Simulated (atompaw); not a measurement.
# Pseudopotential generation for P: PAW (atompaw), PBE

Aim: build the potential from the settings below, then test how well it stands in for the atom: scattering, ghost states and the plane-wave cutoff that it needs.

Method: atompaw 4.2.0.5, PBE, scalar-relativistic.

## Step 1: The atom and the settings

The settings as typed:

* element: phosphorus (P, Z = 15)
* type: PAW
* frozen core: [Ne]
* valence charge: 5
* reference configuration: 3s2 3p3
* partial waves: 3s (bound): rc 1.60 bohr; 3s channel at 1.7 Ry: rc 1.60 bohr; 3p (bound): rc 2.00 bohr; 3p channel at 0.76 Ry: rc 2.00 bohr; 3d channel at 0.3 Ry: rc 2.00 bohr; 3d channel at 2.2 Ry: rc 1.90 bohr
* local potential: bessel scheme, radius 1.80 bohr
* core correction: smooth core density matched at 1.10 bohr
* augmentation charge: sinc compensation charge, radius 1.80 bohr; PAW radius 2.00 bohr; waves and projectors: custom rrkj vanderbiltortho

An earlier all-electron run gives the scale for the radii.

All-electron outer shells of the reference configuration (PBE, scalar-relativistic, ld1.x):

```tsv
shell	level (eV)	outermost node (bohr)	outermost maximum (bohr)
2s	-173.99	0.14	0.42
2p	-124.49	–	0.36
3s	-13.97	0.65	1.58
3p	-5.51	0.64	1.83
```

## Step 2: The generation run

File P.input:

```
P 15
GGA-PBE scalarrelativistic loggrid 1500 logderivrange -3 5 201
3 3 0 0 0 0
3 1 3
0 0 0
c
c
v
c
v
2
2.00 1.80 1.80 1.10
y
1.7
n
y
0.76
n
y
0.3
y
2.2
n
custom rrkj vanderbiltortho sinc
bessel
1.60
1.60
2.00
2.00
2.00
1.90
PWSCFOUT
UPFDX 0.0125d0 UPFXMIN -7.d0 UPFZMESH 15.d0
END
```

The run is started by

```
atompaw < P.input > P.log
```

What the program wrote to the file P (summary file):

```text
 Completed calculations for P (AE)

 Exchange-correlation type: GGA, Perdew-Burke-Ernzerhof

 Radial integration grid is logarithmic 
 r0 =   5.3031253E-04 h =   7.9546880E-03   n =      1500 rmax =   8.0000000E+01

 Scalar relativistic calculation

 AEatom converged in  32 iterations
   nz     =  15.00
   delta  =       8.970348567620E-17

 All Electron Orbital energies:         
  n  l      occupancy      energy
  1  0      2.0000000E+00 -1.5318380E+02
  2  0      2.0000000E+00 -1.2788127E+01
  3  0      2.0000000E+00 -1.0267284E+00
  2  1      6.0000000E+00 -9.1500967E+00
  3  1      3.0000000E+00 -4.0474358E-01

 Total energy
   Total                    :     -683.80432759913162

 ---
 Completed calculations for P (SC)

 Exchange-correlation type: GGA, Perdew-Burke-Ernzerhof

 Radial integration grid is logarithmic 
 r0 =   5.3031253E-04 h =   7.9546880E-03   n =      1500 rmax =   8.0000000E+01

 Scalar relativistic calculation

 SCatom converged in   1 iterations
   nz     =  15.00
   delta  =       4.189078590474E-17

 Valence Electron Orbital energies:         
  n  l      occupancy      energy
   3  0      2.0000000E+00 -1.0267284E+00
   3  1      3.0000000E+00 -4.0474358E-01

 Total energy
   Total                    :     -683.80432760087933
   Valence                  :      -55.14064072563057

 PAW parameters: 
       lmax =            2
         rc =    2.0112352424009425     
        irc =         1037
   rc_shape =    1.8135920031393558     
    rc_vloc =    1.8135920031393558     
    rc_core =    1.1073085230106281     
   Vloc: truncated form - Vps(r)=A.sin(qr)/r for r<rc
   Projector type: RRKJ pseudization + Vanderbilt ortho.
   Sinc^2 compensation charge shape zeroed at   1.8136E+00

 Number of basis functions     6
 No.   n  nodes  l      Energy         Cp coeff         Occ
  1    3    2    0   -0.1026728E+01  0.7059332E+02  0.2000000E+01
  2  999    3    0    0.1700000E+01  0.1164748E+01  0.0000000E+00
  3    3    1    1   -0.4047436E+00  0.7982337E+02  0.3000000E+01
  4  999    2    1    0.7600000E+00  0.5765446E+01  0.0000000E+00
  5  999    0    2    0.3000000E+00 -0.1074029E+05  0.0000000E+00
  6  999    1    2    0.2200000E+01 -0.8385649E+03  0.0000000E+00

 Eigenvalues of overlap operator (in the basis of projectors):
    1        4.34722363E-02
    2        2.51322329E-01
    3        2.77285978E-01
    4        1.15173328E+02
    5        1.21480468E+02
    6        3.58904486E+09

 Orbital leakage outside PAW augmentation regions
   orb  is_core?  %out_of_sphere
   1 0    T           0.00
   2 0    T           0.00
   3 0    F          38.09
   2 1    T           0.01
   3 1    F          57.92

 Summary of PAW energies
   Total valence energy     :    -55.14065602167592
   Smooth energy            :      8.15334016748029
   One center               :    -63.29399618915621
   Smooth kinetic           :      4.87254989734532
   Vloc energy              :      1.94813810964778
   Smooth exch-corr         :     -5.72408972556000
   One-center xc            :    -40.26057714755233
```

It took 1.4 s on 1 thread of Intel Xeon 6975P-C, shared host.

Partial waves on a coarse radial grid (AE all-electron, PS pseudo):

```csv
r (bohr),3s AE,3s PS
0.077,0.1732,0.0498
0.154,-0.0510,0.0997
0.231,-0.2585,0.1497
0.308,-0.3618,0.1999
0.385,-0.3668,0.2503
0.462,-0.3019,0.3008
0.538,-0.1963,0.3505
0.615,-0.0683,0.4005
0.692,0.0656,0.4497
0.769,0.1956,0.4978
0.846,0.3157,0.5443
0.923,0.4224,0.5885
1.000,0.5145,0.6300
1.077,0.5917,0.6680
1.154,0.6549,0.7019
1.231,0.7049,0.7312
1.308,0.7425,0.7554
1.385,0.7687,0.7739
1.462,0.7849,0.7863
1.538,0.7923,0.7924
1.615,0.7922,0.7922
1.692,0.7857,0.7857
1.769,0.7738,0.7738
1.846,0.7576,0.7576
1.923,0.7378,0.7378
2.000,0.7153,0.7153
```

## Step 3: Scattering by logarithmic derivatives

Taken from the files of the generation run. The phase is arctan(r·u′/u) with u = r·R, unwrapped, with energies in Ry. A pole is an energy at which the radial function vanishes at the test radius. The pseudo phase is shifted by a multiple of π to meet the all-electron one at the reference energy. Levels narrower than the energy grid can be missing from the poles. The last column is the largest difference on the grid between −1 and +1 Ry.

| channel | radius (bohr) | reference (Ry) | poles AE | poles PS | window around the reference with phases within 0.05 rad (Ry) | largest difference near zero (rad) |
| --- | --- | --- | --- | --- | --- | --- |
| s | 2.01 | -1.03 | 1.11 | 1.11 | the whole range | 0.000 |
| p | 2.01 | -0.40 | 2.18 | 2.18 | the whole range | 0.000 |
| d | 2.01 | 0.30 | 3.18 | 3.19 | the whole range | 0.001 |

Phases (rad) along the scan:

```csv
E (Ry),d AE,d PS,p AE,p PS
-3.00,1.290,1.292,1.211,1.211
-2.52,1.267,1.268,1.158,1.158
-2.04,1.236,1.238,1.079,1.079
-1.56,1.196,1.197,0.944,0.944
-1.08,1.138,1.139,0.677,0.677
-0.60,1.048,1.048,0.091,0.091
-0.12,0.890,0.890,-0.698,-0.698
0.36,0.562,0.562,-1.136,-1.136
0.84,-0.140,-0.139,-1.340,-1.340
1.32,-0.874,-0.874,-1.453,-1.453
1.80,-1.231,-1.231,-1.527,-1.527
2.28,-1.404,-1.404,-1.581,-1.581
2.76,-1.506,-1.506,-1.626,-1.626
3.24,-1.579,-1.577,-1.667,-1.667
3.72,-1.637,-1.634,-1.707,-1.708
4.20,-1.692,-1.685,-1.750,-1.753
4.68,-1.751,-1.735,-1.801,-1.806
```

## Step 4: Plane-wave convergence, by spherical Bessel functions

This step uses the generator's waves and projectors in a separate script. Basis: spherical Bessel functions vanishing at 20 bohr, q² up to the cutoff; potential fixed at the reference.

All-electron valence levels (Ry): 3s -1.0267, 3p -0.4047. The lowest levels of each channel (Ry) by cutoff; the last column sums, over occupied levels, occupation times the distance from the level at 400 Ry. A positive value at high cutoff is not a bound level.

```csv
cutoff (Ry),s #1,p #1,d #1,f #1,Σ f·Δε (mRy)
8,-1.0173,-0.3881,0.0642,0.1141,68.7
10,-1.0220,-0.3974,0.0642,0.1141,31.5
15,-1.0261,-0.4042,0.0639,0.1141,3.0
18,-1.0264,-0.4046,0.0636,0.1141,1.1
21,-1.0264,-0.4047,0.0635,0.1141,0.7
25,-1.0265,-0.4047,0.0635,0.1141,0.6
30,-1.0266,-0.4047,0.0635,0.1141,0.3
400,-1.0267,-0.4048,0.0635,0.1141,0.0
```

The sum stays within 10 mRy from 15 Ry and within 1 mRy from 21 Ry. The sum leaves out empty levels, which can need more. Ghost test: no level below the all-electron spectrum of its channel (s, p, d, f tested).

## Step 5: What came out

| quantity | value |
| --- | --- |
| cutoffs for 10 and 1 mRy, occupied levels | 15 Ry and 21 Ry |
| bound ghosts | none found |
| largest phase difference near zero energy, channels read | 0.001 rad |
| lowest eigenvalue of the overlap (Bessel basis) | 0.434 (s) |
| share of valence orbitals outside the PAW sphere | 3s 38 %, 3p 58 % |
| UPF file | written |

In words: It counts as soft on the atom at that tolerance, with 15 Ry needed at the looser tolerance. It is free of bound ghosts as far as tested. Near zero energy the phases of the channels with partial waves agree within 0.001 rad. These are tests on the free atom; a crystal test is still owed.
